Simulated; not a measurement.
# CH6O2Si: molecular dynamics, part 2 of 2

Purpose: to follow the molecule's vibrations and see whether its bonds hold. The start is relaxed first. Runs: 150 steps of 0.5 fs at constant energy, with velocities drawn for 100 K; 150 steps of 0.25 fs under a Langevin thermostat at 700 K. SMILES of the start: C[SiH](O)O.

RKS B3LYP-D4/def2-SVP. Earlier steps stand in the parts before.

**8. The output, continued: dynamics from the start**

Output, continued (excerpt; [...] marks lines left out):

```text
md step    75: t =    18.75 fs  T =   376.1 K  F+E_penalty+E_count = -13103.05444815 eV  E_kin = 0.486110 eV  (26 SCF iters)
[...]
md step    94: t =    23.50 fs  T =   325.9 K  F+E_penalty+E_count = -13103.09687184 eV  E_kin = 0.421226 eV  (26 SCF iters)
[...]
md step   113: t =    28.25 fs  T =   439.0 K  F+E_penalty+E_count = -13103.06282801 eV  E_kin = 0.567458 eV  (26 SCF iters)
[...]
md step   132: t =    33.00 fs  T =   411.6 K  F+E_penalty+E_count = -13102.98076910 eV  E_kin = 0.531984 eV  (26 SCF iters)
[...]
md step   149: t =    37.25 fs  T =   426.6 K  F+E_penalty+E_count = -13102.95349330 eV  E_kin = 0.551475 eV  (26 SCF iters)
[...]
md step   150: t =    37.50 fs  T =   469.6 K  F+E_penalty+E_count = -13102.97432705 eV  E_kin = 0.607014 eV  (26 SCF iters)
Total energy: -13102.97456176 eV, -481.5254336296 hartree
Atom 0 at     0.095301    -0.239945     0.064540 Å, force    -0.306962     0.420340    -1.870763 eV/Å
Atom 1 at     0.344495    -0.341988     1.529659 Å, force     0.233653     0.246330    -0.116655 eV/Å
Atom 2 at     1.441501    -0.289584    -0.960822 Å, force    -0.207849     0.011132     0.644989 eV/Å
Atom 3 at     2.000258     0.450932    -1.209404 Å, force     0.036813     0.175404     0.259991 eV/Å
Atom 4 at    -0.894531     1.059718    -0.371731 Å, force     0.660030     0.640491     0.360568 eV/Å
Atom 5 at    -0.531135     1.774570    -0.919945 Å, force    -0.095631    -0.271474     0.365465 eV/Å
Atom 6 at    -0.934474    -1.588965    -0.634245 Å, force     1.377800    -3.618869     0.314837 eV/Å
Atom 7 at    -1.469326    -2.204112     0.144899 Å, force     0.010677     0.570099    -0.634988 eV/Å
Atom 8 at    -1.593226    -1.198611    -1.387298 Å, force    -0.745191     0.405267    -0.362919 eV/Å
Atom 9 at    -0.268447    -2.386761    -1.199737 Å, force    -0.963340     1.421280     1.039475 eV/Å
Dipole moment:     0.296502     0.328399    -0.091420 e Å
```

Wall time 4.1 min (2 threads of Arm Neoverse V1, shared host); peak memory 0.17 GiB.

**9. Frames and traces**

The trajectory, every 8 steps (energies from step 0):

| time (fs) | T (K) | potential energy change (meV/atom) |
| --- | --- | --- |
| 0.0 | 630 | 0.0 |
| 2.0 | 510 | 19.9 |
| 4.0 | 449 | 21.7 |
| 6.0 | 359 | 32.0 |
| 8.0 | 356 | 37.6 |
| 10.0 | 313 | 48.9 |
| 12.0 | 391 | 38.4 |
| 14.0 | 291 | 52.6 |
| 16.0 | 404 | 41.0 |
| 18.0 | 456 | 41.5 |
| 20.0 | 353 | 54.1 |
| 22.0 | 409 | 41.8 |
| 24.0 | 301 | 49.5 |
| 26.0 | 341 | 57.4 |
| 28.0 | 430 | 52.8 |
| 30.0 | 390 | 57.0 |
| 32.0 | 336 | 67.4 |
| 34.0 | 412 | 57.1 |
| 36.0 | 353 | 70.6 |
| 37.5 | 470 | 59.7 |

time (fs), T (K) and a bar:
```
      0.0        630 ##############################
      1.8        542 ######################
      3.2        447 ##############
      5.0        413 ###########
      6.5        338 ####
      8.2        358 ######
      9.8        321 ###
     11.5        372 #######
     13.0        368 #######
     14.8        292 
     16.2        453 ##############
     18.0        456 ###############
     19.5        347 #####
     21.2        381 ########
     22.8        353 #####
     24.5        304 #
     26.0        341 ####
     27.8        401 ##########
     29.2        467 ################
     31.0        362 ######
     32.5        377 ########
     34.2        405 ##########
     35.8        342 ####
     37.5        470 ################
```

**10. Positions and forces**

Positions (Å) and forces (eV/Å):

```xyz
10
time_fs=4.8 T=449 dE=0.2492
Si    0.013   -0.231    0.004   -0.548    0.207    1.903
H     0.463   -0.154    1.465   -0.383   -0.316   -0.552
O     1.350   -0.295   -0.921    2.189    1.260   -1.106
H     2.041    0.434   -0.907   -1.379   -1.357    0.139
O    -0.845    1.199   -0.103    0.147   -0.024   -0.073
H    -1.137    1.473   -0.977   -0.152    0.041   -0.192
C    -1.040   -1.663   -0.570   -0.709   -1.356    0.434
H    -2.056   -1.819   -0.089    1.001    0.416   -0.078
H    -1.274   -1.439   -1.604   -0.171    0.263   -0.818
H    -0.577   -2.690   -0.637    0.006    0.866    0.343
10
time_fs=9.5 T=336 dE=0.4646
Si    0.025   -0.210    0.010   -1.252   -0.415    1.126
H     0.489   -0.030    1.388   -0.107   -0.409    0.590
O     1.354   -0.312   -0.908   -0.609   -1.990   -1.097
H     1.921    0.405   -0.998    1.789    2.089   -0.168
O    -0.877    1.188   -0.123    0.157    0.219   -0.707
H    -1.032    1.490   -1.031   -0.196   -0.025    0.197
C    -1.034   -1.665   -0.566    0.410    1.807   -1.988
H    -1.976   -1.838   -0.111   -1.268    0.106    0.903
H    -1.268   -1.301   -1.628   -0.021   -0.217    0.952
H    -0.625   -2.622   -0.783    1.099   -1.165    0.192
10
time_fs=14.0 T=291 dE=0.5259
Si    0.034   -0.202    0.019   -1.042   -0.623    1.025
H     0.463   -0.016    1.416   -0.091   -0.386    0.379
O     1.375   -0.327   -0.909    1.966    2.388   -1.498
H     1.889    0.534   -1.100   -1.088   -2.105    0.572
O    -0.908    1.171   -0.157    0.452    0.005   -0.139
H    -0.923    1.501   -1.056   -0.325    0.253   -0.407
C    -1.024   -1.652   -0.591   -0.280   -1.182    0.491
H    -2.007   -1.851   -0.009    1.470    0.359   -0.900
H    -1.253   -1.201   -1.565   -0.580   -0.085   -0.315
H    -0.523   -2.654   -0.879   -0.481    1.377    0.792
10
time_fs=18.8 T=376 dE=0.5173
Si    0.045   -0.198    0.033   -0.687   -1.169    0.237
H     0.428   -0.106    1.482   -0.110   -0.152   -0.248
O     1.410   -0.337   -0.931   -1.563   -1.871    0.648
H     1.794    0.469   -1.134    1.680    2.589   -0.699
O    -0.930    1.156   -0.199    0.875    0.430   -0.964
H    -0.821    1.538   -1.098   -0.370   -0.207    0.714
C    -1.011   -1.651   -0.622    1.004    3.090   -0.700
H    -1.843   -1.839   -0.013   -1.567   -0.535    1.059
H    -1.361   -1.093   -1.539    0.025   -0.870    0.358
H    -0.460   -2.516   -0.877    0.714   -1.305   -0.403
10
time_fs=23.5 T=326 dE=0.4749
Si    0.052   -0.200    0.050   -0.421   -1.004   -0.935
H     0.406   -0.241    1.508   -0.087    0.148   -0.285
O     1.435   -0.353   -0.947    0.134    2.650    0.055
H     1.861    0.535   -1.180   -0.592   -1.845    0.532
O    -0.943    1.145   -0.239    1.050   -0.194    0.424
H    -0.729    1.561   -1.078   -0.189    0.266   -0.289
C    -0.983   -1.630   -0.642   -0.228   -0.264    1.035
H    -1.822   -1.908    0.082    0.988   -0.088   -0.750
H    -1.496   -1.159   -1.500    0.168   -0.281   -0.129
H    -0.338   -2.500   -0.966   -0.823    0.612    0.342
10
time_fs=28.0 T=430 dE=0.5279
Si    0.056   -0.207    0.070    0.176   -0.769   -2.200
H     0.368   -0.295    1.520    0.054    0.195   -0.073
O     1.456   -0.343   -0.959   -2.209   -1.127    1.673
H     1.883    0.444   -1.199    1.230    1.884   -0.457
O    -0.933    1.120   -0.272    1.036    0.420    0.123
H    -0.643    1.623   -1.050   -0.267   -0.087    0.267
C    -0.956   -1.608   -0.643    0.425   -1.270   -0.278
H    -1.691   -1.978    0.074   -0.122   -0.407    0.407
H    -1.593   -1.262   -1.477    0.385    0.258   -0.057
H    -0.321   -2.475   -1.034   -0.708    0.902    0.595
10
time_fs=32.8 T=383 dE=0.6105
Si    0.070   -0.220    0.074    0.264   -0.065   -2.788
H     0.349   -0.338    1.508    0.179    0.244    0.292
O     1.454   -0.318   -0.963   -0.073    1.510    0.580
H     1.971    0.483   -1.247   -0.762   -1.098    0.688
O    -0.911    1.087   -0.324    0.529    0.319    0.755
H    -0.619    1.694   -1.008    0.070    0.124   -0.071
C    -0.930   -1.594   -0.640   -1.909   -0.421    0.802
H    -1.559   -2.122    0.116    0.051    0.310   -0.205
H    -1.610   -1.288   -1.466    0.166    0.458    0.515
H    -0.380   -2.364   -1.099    1.485   -1.380   -0.569
10
time_fs=37.5 T=470 dE=0.5974
Si    0.095   -0.240    0.065   -0.307    0.420   -1.871
H     0.344   -0.342    1.530    0.234    0.246   -0.117
O     1.442   -0.290   -0.961   -0.208    0.011    0.645
H     2.000    0.451   -1.209    0.037    0.175    0.260
O    -0.894    1.060   -0.372    0.660    0.640    0.361
H    -0.531    1.775   -0.920   -0.096   -0.272    0.365
C    -0.934   -1.589   -0.634    1.378   -3.619    0.315
H    -1.469   -2.204    0.145    0.011    0.570   -0.635
H    -1.593   -1.199   -1.387   -0.745    0.405   -0.363
H    -0.268   -2.387   -1.200   -0.963    1.421    1.040
```

On run 2: Against a set 700 K the second half averages 374 K with a spread of 41 K; 56 meV/atom has gone into potential energy, and a thermostat that acts over some 100 fs has not made it up in 38 fs. The bonding pattern survives the run.

**11. What came out**

This closing draws on all 2 parts.

| quantity | value |
| --- | --- |
| relaxation of the start | 14 moves, 0.437 eV lower |
| run 1: length | 150 steps of 0.5 fs |
| run 1: temperature, first and last step | 100 and 66 K |
| run 1: temperature, second half | mean 50 K, from 34 to 66 K |
| run 1: potential energy, second half | +5 meV/atom from this run's first step |
| run 1: largest change of the total energy | 0.03 meV/atom |
| run 1: bonds formed or broken | 0 |
| run 2: length | 150 steps of 0.25 fs |
| run 2: temperature, first and last step | 630 and 470 K |
| run 2: temperature, second half | mean 374 K, from 301 to 470 K |
| run 2: potential energy, second half | +56 meV/atom from this run's first step |
| run 2: bonds formed or broken | 0 |

Mean temperatures of the second halves: 50 K, 374 K. No bond formed or broke in any run. A run of 38 fs with 10 atoms shows the motion but fixes no equilibrium value. The nuclei move classically, without zero-point motion, which matters most for hydrogen.
